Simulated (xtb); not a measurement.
**CH3BrCl2Ga− (SMILES Cl[CH2][GaH-]([Cl])[Br]) at GFN1-xTB**

Aim: the vertical ionisation energy of CH3BrCl2Ga− at GFN1-xTB, from 2 runs. 

Program for the calculation: xtb 6.7.1.

3 further runs of the same task are left out: 3 set aside as unsound or not needed.

### Step 1. The structure to begin with

CH3BrCl2Ga− has 8 atoms, charge -1, and is taken as a singlet. As SMILES, `Cl[CH2][GaH-]([Cl])[Br]`. The shape comes from GFN2-xTB, which is rough for such elements, and wasn't checked as a minimum. This is one conformer, not always the lowest.

Bond lengths: Cl1–C2 1.799 Å, C2–Ga3 2.066 Å, Ga3–Cl4 2.133 Å, Ga3–Br5 2.321 Å, C2–H6 1.095 Å, C2–H7 1.095 Å, Ga3–H8 1.583 Å. Some angles: Cl1–C2–Ga3 104.9°, C2–Ga3–Cl4 112.1°, C2–Ga3–Br5 108.6°, Cl4–Ga3–Br5 110.9°, Cl1–C2–H6 105.4°, Cl1–C2–H7 105.4°, Ga3–C2–H6 117.4°, Ga3–C2–H7 115.7°, C2–Ga3–H8 110.6°, Cl4–Ga3–H8 109.8°.

### Step 2. Energy and gradient at GFN1-xTB

The input, coord:

```
$coord
     -3.400581058525      0.385220670505      2.447554379354  cl
     -0.020862576416      0.439210145886      2.087580449874  c
      0.603446243377     -0.484185627652     -1.654946550902  ga
     -1.285240531880     -3.884294254646     -2.714383708151  cl
     -0.701882077209      2.873045113575     -4.158361234500  br
      0.568561899116      2.321641927670      2.715423057520  h
      0.702883632055     -0.912567642843      3.477625192626  h
      3.533693366744     -0.738070332495     -2.200472688559  h
$end
```

Command:

```bash
$ xtb -c -1 --grad --gfn 1 --json -- coord > out.txt 2> xtb.err
```

Standard output (excerpt; [...] marks lines left out):

```text
* xtb version 6.7.1
[...]
          :  # basis functions                  50          :
[...]
          :  # electrons                        32          :
[...]
          :  Hamiltonian                  GFN1-xTB          :
[...]
          :  net charge                         -1          :
          :  unpaired electrons                  0          :
[...]
   *** convergence criteria satisfied after 12 iterations ***
[...]
         ::                     SUMMARY                     ::
         :::::::::::::::::::::::::::::::::::::::::::::::::::::
         :: total energy             -17.822919709401 Eh    ::
         :: gradient norm              0.053588046374 Eh/a0 ::
         :: HOMO-LUMO gap              5.319081754182 eV    ::
         ::.................................................::
         :: SCC energy               -17.883868676799 Eh    ::
         :: -> electrostatic           0.086132335958 Eh    ::
         :: repulsion energy           0.064862602869 Eh    ::
         :: dispersion energy         -0.003913635471 Eh    ::
         :: halogen bond corr.         0.000000000000 Eh    ::
         :: add. restraining           0.000000000000 Eh    ::
         :: total charge              -1.000000000000 e     ::
         :::::::::::::::::::::::::::::::::::::::::::::::::::::
[...]
        16        2.0000           -0.2346605              -6.3854 (HOMO)
        17                         -0.0391878              -1.0664 (LUMO)
[...]
     #   Z sym  total        # sym  WBO       # sym  WBO       # sym  WBO
 ---------------------------------------------------------------------------
     1  17 cl   1.048 --     2 c    0.884     3 ga   0.126
     2   6 c    3.724 --     7 h    0.982     6 h    0.981     1 cl   0.884
                             3 ga   0.752
     3  31 ga   3.941 --     5 br   1.198     4 cl   0.985     8 h    0.844
                             2 c    0.752     1 cl   0.126
     4  17 cl   1.090 --     3 ga   0.985
     5  35 br   1.317 --     3 ga   1.198
     6   1 h    1.019 --     2 c    0.981
     7   1 h    1.020 --     2 c    0.982
     8   1 h    0.971 --     3 ga   0.844
 ---------------------------------------------------------------------------
[...]
          | TOTAL ENERGY              -17.822919709401 Eh   |
          | GRADIENT NORM               0.053588046374 Eh/α |
          | HOMO-LUMO GAP               5.319081754182 eV   |
           -------------------------------------------------
[...]
```

Standard error:

```text
normal termination of xtb
```

Run time: 0.043 s. Hardware: 1 thread of Intel Xeon Platinum 8559C (Emerald Rapids), shared host.

### Step 3. Doublet neutral CH3BrCl2Ga

The input, .CHRG:

```
0
```

The input, .UHF:

```
1
```

The input, mol.xyz:

```xyz
8
CH3BrCl2Ga
Cl    -1.79951000     0.20385000     1.29519000
C     -0.01104000     0.23242000     1.10470000
Ga     0.31933000    -0.25622000    -0.87576000
Cl    -0.68012000    -2.05548000    -1.43639000
Br    -0.37142000     1.52035000    -2.20051000
H      0.30087000     1.22856000     1.43694000
H      0.37195000    -0.48291000     1.84028000
H      1.86995000    -0.39057000    -1.16444000
```

Command:

```bash
$ xtb mol.xyz --grad --gfn 1 | tee out.txt
```

Standard output (excerpt; [...] marks lines left out):

```text
* xtb version 6.7.1
[...]
          :  # basis functions                  50          :
[...]
          :  # electrons                        31          :
[...]
          :  Hamiltonian                  GFN1-xTB          :
[...]
          :  net charge                          0          :
          :  unpaired electrons                  1          :
[...]
   *** convergence criteria satisfied after 16 iterations ***
[...]
         ::                     SUMMARY                     ::
         :::::::::::::::::::::::::::::::::::::::::::::::::::::
         :: total energy             -17.491615815970 Eh    ::
         :: gradient norm              0.049661865790 Eh/a0 ::
         :: HOMO-LUMO gap              5.232158992303 eV    ::
         ::.................................................::
         :: SCC energy               -17.552564783371 Eh    ::
         :: -> electrostatic           0.006738990545 Eh    ::
         :: repulsion energy           0.064862602872 Eh    ::
         :: dispersion energy         -0.003913635471 Eh    ::
         :: halogen bond corr.         0.000000000000 Eh    ::
         :: add. restraining           0.000000000000 Eh    ::
         :: total charge               0.000000000004 e     ::
         :::::::::::::::::::::::::::::::::::::::::::::::::::::
[...]
        16        1.0010           -0.4278428             -11.6422 (HOMO)
        17                         -0.2355645              -6.4100 (LUMO)
[...]
          | TOTAL ENERGY              -17.491615815970 Eh   |
          | GRADIENT NORM               0.049661865790 Eh/α |
          | HOMO-LUMO GAP               5.232158992303 eV   |
           -------------------------------------------------
[...]
```

Standard error:

```text
normal termination of xtb
```

It took 0.047 s on 1 thread of Intel Xeon Platinum 8559C (Emerald Rapids), shared host.

### Step 4. Results

Level: GFN1-xTB.

| quantity | value |
| --- | --- |
| singlet CH3BrCl2Ga−: total energy | -17.82292 Eh |
| singlet CH3BrCl2Ga−: HOMO energy | -6.39 eV |
| singlet CH3BrCl2Ga−: LUMO energy | -1.07 eV |
| singlet CH3BrCl2Ga−: HOMO–LUMO gap | 5.32 eV |
| singlet CH3BrCl2Ga−: dispersion energy | -10.28 kJ/mol |
| singlet CH3BrCl2Ga−: largest force on an atom | 1.929 eV/Å |
| doublet neutral CH3BrCl2Ga: total energy | -17.49162 Eh |
| doublet neutral CH3BrCl2Ga: dipole moment | 5.46 D |
| doublet neutral CH3BrCl2Ga: HOMO energy (partly filled) | -11.64 eV |
| doublet neutral CH3BrCl2Ga: LUMO energy | -6.41 eV |
| doublet neutral CH3BrCl2Ga: dispersion energy | -10.28 kJ/mol |
| doublet neutral CH3BrCl2Ga: largest force on an atom | 1.793 eV/Å |
| vertical detachment energy (to the doublet neutral) | 9.015 eV |

Removing an electron at fixed nuclei costs 9.02 eV (870 kJ/mol). The largest force (singlet CH3BrCl2Ga−) is 1.93 eV/Å: the shape isn't a stationary point for this species at this level. xTB total energies overstate such differences by several eV unless an empirical shift is taken off; none is applied here.
